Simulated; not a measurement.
# Alloy of AlN and ScN (6 of 48 Al sites exchanged), 96 atoms, part 2 of 2

unnamed code, PAW. Earlier steps stand in the parts before.

## (3) Single point with HSE06

The input, in.yaml:

```yaml
crystal:
  lattice:
    - [9.473490, 0.000000, 0.000000]
    - [0.000000, 11.014710, 0.000000]
    - [0.000000, 0.000000, 9.996740]
  atoms:
    - { symbol: Al, position: [0.166918, 0.080087, 0.248630] }
    - { symbol: Al, position: [0.166979, 0.074770, 0.747485] }
    - { symbol: Al, position: [0.000273, 0.328146, 0.244325] }
    - { symbol: Al, position: [0.500249, 0.080085, 0.248632] }
    - { symbol: Al, position: [0.500316, 0.074769, 0.747485] }
    - { symbol: Al, position: [0.333608, 0.328151, 0.244310] }
    - { symbol: Al, position: [0.166750, 0.591377, 0.246483] }
    - { symbol: Al, position: [0.166701, 0.589926, 0.749334] }
    - { symbol: Al, position: [0.000169, 0.834910, 0.247782] }
    - { symbol: Al, position: [0.000154, 0.833554, 0.748873] }
    - { symbol: Al, position: [0.833585, 0.080089, 0.248635] }
    - { symbol: Al, position: [0.833647, 0.074772, 0.747481] }
    - { symbol: Al, position: [0.666934, 0.328144, 0.244321] }
    - { symbol: Al, position: [0.500084, 0.591382, 0.246483] }
    - { symbol: Al, position: [0.500033, 0.589925, 0.749320] }
    - { symbol: Al, position: [0.333500, 0.834910, 0.247782] }
    - { symbol: Al, position: [0.333489, 0.833555, 0.748872] }
    - { symbol: Al, position: [0.833416, 0.591377, 0.246488] }
    - { symbol: Al, position: [0.833371, 0.589916, 0.749316] }
    - { symbol: Al, position: [0.666837, 0.834912, 0.247781] }
    - { symbol: Al, position: [0.666825, 0.833553, 0.748873] }
    - { symbol: Al, position: [0.000322, 0.155562, 0.495813] }
    - { symbol: Al, position: [0.000299, 0.163589, 0.000835] }
    - { symbol: Al, position: [0.333651, 0.155567, 0.495804] }
    - { symbol: Al, position: [0.333635, 0.163590, 0.000833] }
    - { symbol: Al, position: [0.166918, 0.420168, 0.007669] }
    - { symbol: Al, position: [0.000018, 0.676237, 0.498495] }
    - { symbol: Al, position: [0.000153, 0.669189, 0.997553] }
    - { symbol: Al, position: [0.666984, 0.155559, 0.495816] }
    - { symbol: Al, position: [0.666968, 0.163591, 0.000837] }
    - { symbol: Al, position: [0.500256, 0.420170, 0.007664] }
    - { symbol: Al, position: [0.333347, 0.676237, 0.498500] }
    - { symbol: Al, position: [0.333491, 0.669187, 0.997548] }
    - { symbol: Al, position: [0.166850, 0.915488, 0.498305] }
    - { symbol: Al, position: [0.166880, 0.916403, 0.998078] }
    - { symbol: Al, position: [0.833589, 0.420168, 0.007673] }
    - { symbol: Al, position: [0.666683, 0.676236, 0.498495] }
    - { symbol: Al, position: [0.666823, 0.669184, 0.997548] }
    - { symbol: Al, position: [0.500184, 0.915488, 0.498305] }
    - { symbol: Al, position: [0.500211, 0.916402, 0.998078] }
    - { symbol: Al, position: [0.833517, 0.915492, 0.498303] }
    - { symbol: Al, position: [0.833546, 0.916404, 0.998079] }
    - { symbol: Sc, position: [0.999923, 0.330938, 0.749393] }
    - { symbol: Sc, position: [0.333248, 0.330938, 0.749402] }
    - { symbol: Sc, position: [0.666577, 0.330940, 0.749396] }
    - { symbol: Sc, position: [0.167032, 0.419965, 0.483133] }
    - { symbol: Sc, position: [0.500366, 0.419958, 0.483123] }
    - { symbol: Sc, position: [0.833695, 0.419960, 0.483131] }
    - { symbol: N, position: [0.000264, 0.162310, 0.190243] }
    - { symbol: N, position: [0.000392, 0.151024, 0.686274] }
    - { symbol: N, position: [0.333598, 0.162309, 0.190242] }
    - { symbol: N, position: [0.333722, 0.151019, 0.686270] }
    - { symbol: N, position: [0.166927, 0.420461, 0.201218] }
    - { symbol: N, position: [0.166557, 0.429351, 0.689224] }
    - { symbol: N, position: [0.000097, 0.670282, 0.186995] }
    - { symbol: N, position: [0.000046, 0.670661, 0.690918] }
    - { symbol: N, position: [0.666930, 0.162308, 0.190243] }
    - { symbol: N, position: [0.667054, 0.151027, 0.686274] }
    - { symbol: N, position: [0.500266, 0.420466, 0.201219] }
    - { symbol: N, position: [0.499885, 0.429346, 0.689216] }
    - { symbol: N, position: [0.333432, 0.670283, 0.186991] }
    - { symbol: N, position: [0.333371, 0.670662, 0.690923] }
    - { symbol: N, position: [0.166849, 0.916074, 0.188475] }
    - { symbol: N, position: [0.166835, 0.911777, 0.689993] }
    - { symbol: N, position: [0.833598, 0.420464, 0.201229] }
    - { symbol: N, position: [0.833224, 0.429334, 0.689220] }
    - { symbol: N, position: [0.666768, 0.670282, 0.186994] }
    - { symbol: N, position: [0.666712, 0.670659, 0.690918] }
    - { symbol: N, position: [0.500180, 0.916072, 0.188476] }
    - { symbol: N, position: [0.500173, 0.911775, 0.689995] }
    - { symbol: N, position: [0.833517, 0.916077, 0.188476] }
    - { symbol: N, position: [0.833503, 0.911782, 0.689992] }
    - { symbol: N, position: [0.166961, 0.076885, 0.438078] }
    - { symbol: N, position: [0.166942, 0.082455, 0.939509] }
    - { symbol: N, position: [0.000354, 0.315541, 0.433959] }
    - { symbol: N, position: [0.000277, 0.333611, 0.959071] }
    - { symbol: N, position: [0.500294, 0.076886, 0.438081] }
    - { symbol: N, position: [0.500277, 0.082454, 0.939510] }
    - { symbol: N, position: [0.333690, 0.315553, 0.433947] }
    - { symbol: N, position: [0.333610, 0.333615, 0.959069] }
    - { symbol: N, position: [0.166595, 0.602689, 0.434741] }
    - { symbol: N, position: [0.166816, 0.584578, 0.942297] }
    - { symbol: N, position: [0.000161, 0.838199, 0.438842] }
    - { symbol: N, position: [0.000189, 0.834372, 0.939763] }
    - { symbol: N, position: [0.833629, 0.076890, 0.438081] }
    - { symbol: N, position: [0.833611, 0.082454, 0.939511] }
    - { symbol: N, position: [0.667016, 0.315536, 0.433954] }
    - { symbol: N, position: [0.666946, 0.333612, 0.959070] }
    - { symbol: N, position: [0.499921, 0.602691, 0.434744] }
    - { symbol: N, position: [0.500147, 0.584576, 0.942285] }
    - { symbol: N, position: [0.333497, 0.838198, 0.438843] }
    - { symbol: N, position: [0.333521, 0.834372, 0.939763] }
    - { symbol: N, position: [0.833260, 0.602687, 0.434753] }
    - { symbol: N, position: [0.833480, 0.584576, 0.942290] }
    - { symbol: N, position: [0.666831, 0.838199, 0.438841] }
    - { symbol: N, position: [0.666855, 0.834371, 0.939764] }
  symmetry: { detect: false }
kpoints:
  mp_grid: { grid: [1, 1, 1], shift: [0.25, 0.25, 0.25] }
hamiltonian:
  xc: hse06
scf:
  occupations: { method: fermi_dirac, width: 0.01 }
output:
  forces: true
  eigenvalues: true
  populations: true
  eigenstates: { kpoints: [[0.25, 0.25, 0.25]], e_range: [-6.0, 6.0], localisation: true }
```

Started as:

```sh
> dft run in.yaml --threads 2 --pin off --max-ram 30400MiB --runs-dir r --events-out ev --progress --plain --backend cuda --devices 0, --max-vram 18GiB
```

The program printed:

```text
Pseudopotentials: kind: paw
Functional definition: HSE06
  parameter a = 0.25
  parameter omega = 0.11/bohr
  exchange = pbe_x - a*pbe_x_sr(omega) + a*exact_x_sr(omega)
  correlation = pbe_c
Crystal: 96 atoms, lattice volume = 1043.137 Å³
Basis set: ecut = 420 eV, 20371 PW (Γ), exchange–correlation on 128×150×144 points (8 copies of the dense FFT grid, shifted against one another)
Bands: 312, of which v1, the nominal top of the filled ones, is band 216 counted from 1 (215 counted from 0)
Symmetry: 1 space group operations
k-points: 1
Non-local potential: Al, projectors of the file, l = 0: 2, l = 1: 2, l = 2: 1
Non-local potential: Sc, projectors of the file, l = 0: 3, l = 1: 2, l = 2: 3, l = 3: 1
Non-local potential: N, projectors of the file, l = 0: 2, l = 1: 2, l = 2: 1
PAW form: soft (Blöchl's): semilocal exchange-correlation on the pseudo side does not see the compensation charge
PAW frozen core: Al, regenerated for the run's functional, and the local potential with it (the file was generated under x = pbe(κ = 0.804, μ = 0.2195149727645171), c = pbe(β = 0.06672455060314922))
PAW frozen core: Sc, regenerated for the run's functional, and the local potential with it (the file was generated under x = pbe(κ = 0.804, μ = 0.2195149727645171), c = pbe(β = 0.06672455060314922))
PAW frozen core: N, regenerated for the run's functional, and the local potential with it (the file was generated under x = pbe(κ = 0.804, μ = 0.2195149727645171), c = pbe(β = 0.06672455060314922))
PAW one-centre angular grid: Al, 110 points (default); XC on 64 Gauss nodes
PAW one-centre angular grid: Sc, 590 points (default); XC on 64 Gauss nodes
PAW one-centre angular grid: N, 110 points (default); XC on 64 Gauss nodes
Initial density: superposition of atomic densities (neutral atoms: chi_scale 0, normalization atom), corrected by the library's trained network
Initial wavefunctions: pseudopotential atomic-orbital guess
Functional: x = pbe(κ = 0.804, μ = 0.2195149727645171), c = pbe(β = 0.06672455060314922), warm-up for x = pbe(κ = 0.804, μ = 0.2195149727645171) + 0.25 (exact − pbe) at short range (hse, ω = 0.20786987370883472 Å⁻¹), c = pbe(β = 0.06672455060314922); HSE06 as pw.x's `hse` composes it (authors' and Libxc's form: `xc: wpbeh`)
SCF iter   1: F=—  HF=-53953.842807 eV  |F-HF|=—  |Δ(HF+E_count)|=         —  Δρ=2.13e-3  dr2=1.02e-1  ethr=1.77e-3  ⟨swp⟩=20.0  Hψ=1690  notcnv=1
preconditioner: auto → none  [insulator: Δε(μ)=4.140 eV  Ē_g=11.954 eV  σ=0.010 eV  W_gap=1.00  n_scr=228 (ndim 8)  ℏωp=22.5 eV  f_vac=0.000  D(μ)=0.00/eV (n_scr^D=0)]
SCF iter   2: F=—  HF=-53953.854034 eV  |F-HF|=—  |Δ(HF+E_count)|=   1.12e-2  Δρ=9.66e-4  dr2=1.66e-2  ethr=2.37e-5  ⟨swp⟩=12.0  Hψ=1161  notcnv=0  defer=21
iter 3 solved again at ethr=3.05e-7 eV; its pass at ethr=3.85e-6 eV (dr2=1.32e-3 eV) is discarded
SCF iter   3: F=-53953.851790 eV  HF=-53953.852648 eV  |F-HF|=8.58e-4  |Δ(HF+E_count)|=   1.39e-3  Δρ=2.98e-4  dr2=1.32e-3  ethr=3.05e-7  ⟨swp⟩=5.0  Hψ=1584  notcnv=0  defer=18
SCF 1 stopped early in 3 iterations: F = -53953.851790 eV  dr2 = 1.32e-3
Initial density: handed on by an earlier stage of this run
Initial wavefunctions: those handed on with the density
Functional: x = pbe(κ = 0.804, μ = 0.2195149727645171) + 0.25 (exact − pbe) at short range (hse, ω = 0.20786987370883472 Å⁻¹), c = pbe(β = 0.06672455060314922); HSE06 as pw.x's `hse` composes it (authors' and Libxc's form: `xc: wpbeh`)
Exchange kernel: α = 0.2500, screened, ω = 0.2079 Å⁻¹, Wigner–Seitz truncation, v(0) = 910.0259 eV·Å³, q-mesh 1×1×1, nearest image of the exchange supercell L = 9.47 Å, pair-density grid 48×54×48, without the augmentation charges, whose exchange is taken in its separable form (sized by the pseudopotential files, 64×75×72 at the most)
Frozen-core exchange: fock
SCF iter   1: F=—  HF=-53974.860825 eV  |F-HF|=—  |Δ(HF+E_count)|=         —  Δρ=8.63e-3  dr2=1.07e0  ethr=3.05e-6  ⟨swp⟩=12.0  Hψ=1864  notcnv=0
preconditioner: auto → none  [insulator: Δε(μ)=5.711 eV  Ē_g=14.032 eV  σ=0.010 eV  W_gap=1.00  n_scr=228 (ndim 8)  ℏωp=22.5 eV  f_vac=0.000  D(μ)=0.00/eV (n_scr^D=0)]
SCF iter   2: F=—  HF=-53974.622410 eV  |F-HF|=—  |Δ(HF+E_count)|=   2.38e-1  Δρ=5.40e-3  dr2=4.60e-1  ethr=3.05e-6  ⟨swp⟩=8.0  Hψ=1471  notcnv=0
SCF iter   3: F=—  HF=-53974.528013 eV  |F-HF|=—  |Δ(HF+E_count)|=   9.44e-2  Δρ=2.13e-3  dr2=4.95e-2  ethr=3.05e-6  ⟨swp⟩=7.0  Hψ=1279  notcnv=0
SCF iter   4: F=—  HF=-53974.696408 eV  |F-HF|=—  |Δ(HF+E_count)|=   1.68e-1  Δρ=1.18e-3  dr2=1.56e-2  ethr=3.05e-6  ⟨swp⟩=7.0  Hψ=1173  notcnv=0
SCF iter   5: F=—  HF=-53974.691888 eV  |F-HF|=—  |Δ(HF+E_count)|=   4.52e-3  Δρ=3.17e-4  dr2=1.21e-3  ethr=3.05e-6  ⟨swp⟩=5.0  Hψ=879  notcnv=0
SCF iter   6: F=—  HF=-53974.693370 eV  |F-HF|=—  |Δ(HF+E_count)|=   1.48e-3  Δρ=1.68e-4  dr2=2.39e-4  ethr=2.44e-7  ⟨swp⟩=8.0  Hψ=878  notcnv=0
SCF iter   7: F=-53974.693326 eV  HF=-53974.693334 eV  |F-HF|=8.90e-6  |Δ(HF+E_count)|=   3.56e-5  Δρ=5.02e-5  dr2=3.45e-5  ethr=5.24e-8  ⟨swp⟩=3.0  Hψ=535  notcnv=0
SCF 2 stopped early in 7 iterations: F = -53974.693326 eV  dr2 = 3.45e-5
  Residual-converged pass: ⟨swp⟩=4.0  Hψ=856  notcnv=0  max |occ|·‖R‖ = 4.9e-6 eV (tolerance 6.7e-6 eV)  dr2=3.34e-5  dr2_onsite=3.58e-6  max |Δocc| = 0.0e0
[... from here the SCF cycle lines were not kept, up to the last twenty ...]
hybrid outer 1: dexx = +1.901e-1 eV, tail = 1.89e-4 eV
SCF iter   1: F=—  HF=-53974.692629 eV  |F-HF|=—  |Δ(HF+E_count)|=         —  Δρ=3.29e-5  dr2=2.03e-5  ethr=2.19e-7  ⟨swp⟩=17.0  Hψ=906  notcnv=0
preconditioner: auto → none  [insulator: Δε(μ)=5.416 eV  Ē_g=13.919 eV  σ=0.010 eV  W_gap=1.00  n_scr=228 (ndim 8)  ℏωp=22.5 eV  f_vac=0.000  D(μ)=0.00/eV (n_scr^D=0)]
SCF iter   2: F=—  HF=-53974.692627 eV  |F-HF|=—  |Δ(HF+E_count)|=   2.63e-6  Δρ=1.38e-5  dr2=2.18e-6  ethr=4.15e-9  ⟨swp⟩=3.0  Hψ=654  notcnv=0
SCF iter   3: F=—  HF=-53974.692628 eV  |F-HF|=—  |Δ(HF+E_count)|=   1.14e-6  Δρ=8.80e-6  dr2=3.71e-7  ethr=4.55e-10  ⟨swp⟩=9.0  Hψ=872  notcnv=0  defer=9
SCF iter   4: F=—  HF=-53974.692628 eV  |F-HF|=—  |Δ(HF+E_count)|=   3.18e-8  Δρ=4.00e-6  dr2=7.17e-8  ethr=7.28e-11  ⟨swp⟩=6.0  Hψ=720  notcnv=0  defer=9
SCF iter   5: F=-53974.692628 eV  HF=-53974.692628 eV  |F-HF|=4.89e-8  |Δ(HF+E_count)|=   1.08e-7  Δρ=1.67e-6  dr2=5.42e-8  ethr=1.36e-11  ⟨swp⟩=8.0  Hψ=937  notcnv=0  defer=15
SCF 3 converged in 5 iterations: F = -53974.692628 eV  dr2 = 5.42e-8
  Residual-converged pass: ⟨swp⟩=3.0  Hψ=530  notcnv=0  max |occ|·‖R‖ = 2.7e-6 eV (tolerance 3.1e-6 eV)  dr2=5.48e-8  dr2_onsite=1.41e-9  max |Δocc| = 0.0e0
hybrid outer 2: dexx = +1.857e-6 eV, tail = 1.24e-7 eV, Δε = 3.91e-3 eV (about 1.30e-4 eV left of the loop's levels), ΔF = 6.62e-3 eV/Å (tail 1.41e-3)
SCF iter   1: F=—  HF=-53974.692628 eV  |F-HF|=—  |Δ(HF+E_count)|=         —  Δρ=1.98e-6  dr2=7.31e-8  ethr=1.43e-10  ⟨swp⟩=20.0  Hψ=1120  notcnv=8
preconditioner: auto → none  [insulator: Δε(μ)=5.417 eV  Ē_g=13.920 eV  σ=0.010 eV  W_gap=1.00  n_scr=228 (ndim 8)  ℏωp=22.5 eV  f_vac=0.000  D(μ)=0.00/eV (n_scr^D=0)]
SCF iter   2: F=—  HF=-53974.692628 eV  |F-HF|=—  |Δ(HF+E_count)|=   1.31e-8  Δρ=8.52e-7  dr2=1.88e-8  ethr=1.64e-11  ⟨swp⟩=6.0  Hψ=630  notcnv=0  defer=1
SCF iter   3: F=-53974.692628 eV  HF=-53974.692628 eV  |F-HF|=2.69e-10  |Δ(HF+E_count)|=   4.18e-9  Δρ=2.71e-7  dr2=8.34e-10  ethr=3.85e-12  ⟨swp⟩=5.0  Hψ=548  notcnv=0  defer=1
SCF 4 converged in 3 iterations: F = -53974.692628 eV  dr2 = 8.34e-10
  Residual-converged pass: ⟨swp⟩=2.0  Hψ=528  notcnv=0  max |occ|·‖R‖ = 1.7e-6 eV (tolerance 2.0e-6 eV)  dr2=8.15e-10  dr2_onsite=7.19e-11  max |Δocc| = 0.0e0
hybrid outer 3: dexx = +2.245e-9 eV, tail = 1.81e-9 eV, Δε = 1.05e-4 eV (about 1.68e-5 eV left of the loop's levels), ΔF = 1.47e-4 eV/Å (tail 1.79e-4)
NSCF: frozen V_eff on 1 k-points
hybrid SCF converged: 3 outer / 15 inner (+3 warm-up), last move |dexx| = 2.24e-9 eV, tail = 1.81e-9 eV
Stability not checked: this state was not tested for a lower state beside it, because the functional holds exact exchange (a hybrid, or Hartree-Fock), whose exchange loop this test does not read (fock_operator; see scf.lower_state_search)
Free energy (F): -53974.692628 eV
Harris-Foulkes:  -53974.692628 eV  (|F-HF|=2.62e-10)
Internal energy: -53974.692628 eV  (E = F + TS)
E sigma→0 (E₀):  -53974.692628 eV
Fermi energy:    9.046107 eV
--- Per-component energies (eV) ---
  E_band       = -900.010049
  E_kinetic    = 9089.983479
  E_local      = -18424.090670  (includes V_loc(G=0)·N_el)
  E_nonlocal   = 3014.364828
  E_hartree    = 6826.591389
  E_xc         = -4274.079012
  E_vxc        = -4649.621000  (∫ρ·V_xc dr)
  E_exx        = -1037.584642  (= α·E_x^exact, valence–valence)
  E_paw        = -31466.687207  (= ΣΔE_a)
  E_vpaw       = -1508.664474  (= ΣTr[D̂ρ^β])
  E_aug_tail   = 0.004699  (compensation charges beyond the density's cutoff)
  E_ewald      = -17699.273295
  E_core_change = -3.922194  (= ΣΔE_core)
  E_smearing   = -0.000000  (= −TS)
  E_closure    = -0.000003  (closes the sum)
  Σ components = -53974.692628   (vs F -53974.692628, Δ=0.00e0)
--- Forces (eV/Å), atoms counted from 1 ---
  atom   1  Al     0.00007170    -0.00821778     0.02666153
  atom   2  Al     0.00102272    -0.07165125    -0.03549394
[... 20 atoms left out ...]
  atom  23  Al    -0.00098496     0.00328683     0.09834873
[... 1 atom left out ...]
  atom  25  Al    -0.00133085     0.00290191     0.09846200
[... 28 atoms left out ...]
  atom  54  N      0.00261212     0.14321478     0.08021299
[... 5 atoms left out ...]
  atom  60  N      0.00212873     0.14363029     0.08053522
[... 5 atoms left out ...]
  atom  66  N      0.00206256     0.14501798     0.08020717
[... 8 atoms left out ...]
  atom  75  N     -0.00040269    -0.09726179    -0.06545269
[... 3 atoms left out ...]
  atom  79  N     -0.00166534    -0.09990080    -0.06541051
[... 7 atoms left out ...]
  atom  87  N      0.00009251    -0.09733218    -0.06550017
[... 9 atoms left out ...]
  max |Σ_I F_I| component: 5.53e-4 eV/Å
--- Band table (eV) ---
  k-point 0: bands = [... 204 lower levels ..., "5.9128", "5.9563", "5.9679", "6.0329", "6.0758", "6.1289", "6.1426", "6.1886", "6.2184", "6.2504", "6.3149", "6.3370", "11.7545", "11.7881", "11.9335", "12.0724", "12.1139", "12.2182", "12.2595", "12.4236", "12.4596", "12.4898", "12.7787", "12.9139", ... 84 higher levels ...]
--- Löwdin populations: 96 sites ---
  site symbol       q [e]
     0     Al      1.8695
     1     Al      1.9159
[... 94 atoms left out ...]
  spilling = 0.007717 (of n_electrons = 432.000000)
```

Wall time 54 s (1 × NVIDIA H100 80GB HBM3 with 2 threads of AMD EPYC 7R13, shared host); peak host memory 3 GiB.

Top filled level 6.337 eV, lowest empty level 11.754 eV: 5.42 eV apart at the single k point (¼, ¼, ¼).

Frontier states and how far they spread:

| level (eV) | spin | filling | atoms sharing it | main element | its share | largest atom |
| --- | --- | --- | --- | --- | --- | --- |
| -0.15 | both | 2.00 | 49.5 | N | 0.85 | – |
| -0.12 | both | 2.00 | 44.5 | N | 0.84 | – |
| -0.09 | both | 2.00 | 28.4 | N | 0.84 | – |
| -0.02 | both | 2.00 | 49.8 | N | 0.86 | – |
| 0.00 | both | 2.00 | 53.5 | N | 0.86 | – |
| 5.42 | both | 0.00 | 13.1 | Sc | 0.63 | Sc44 (0.13) |
| 5.45 | both | 0.00 | 15.1 | Sc | 0.58 | Sc45 (0.12) |
| 5.60 | both | 0.00 | 16.8 | Sc | 0.51 | Sc43 (0.13) |

On these atoms HSE06 leaves forces up to 0.17 eV/Å (on N66), as they were relaxed at another level of theory (and may have been on other k points).

## (4) What came out

This closing draws on all 2 parts. Changes of volume or cell count from the first structure of part 1.

```
             level        time  top filled to lowest empty (eV)
PBEsol, relaxation  24 s (GPU)                             3.96
             HSE06  54 s (GPU)                             5.42
```

| quantity | value |
| --- | --- |
| relaxation | 8 recorded steps, 6.57 eV gained |
| largest shift | 0.25 Å (N87) |
| relaxed cell | a = 9.473 Å, b = 11.015 Å, c = 9.997 Å, α = 90.00°, β = 90.00°, γ = 90.00° |
| mean bonds | Al–N 1.904, N–Sc 2.044 Å |

**Reading.** Relaxation gains 6.57 eV, with shifts up to 0.25 Å (N87), while the volume changes by +0.7 %. The mean lengths of the listed bonds run from Al–N 1.90 Å to N–Sc 2.04 Å. At the same k points, PBEsol gives a spacing 1.46 eV smaller than the 5.42 eV of HSE06. With one k point the spacing samples only the states that fold onto it, so it can exceed the gap over the zone.
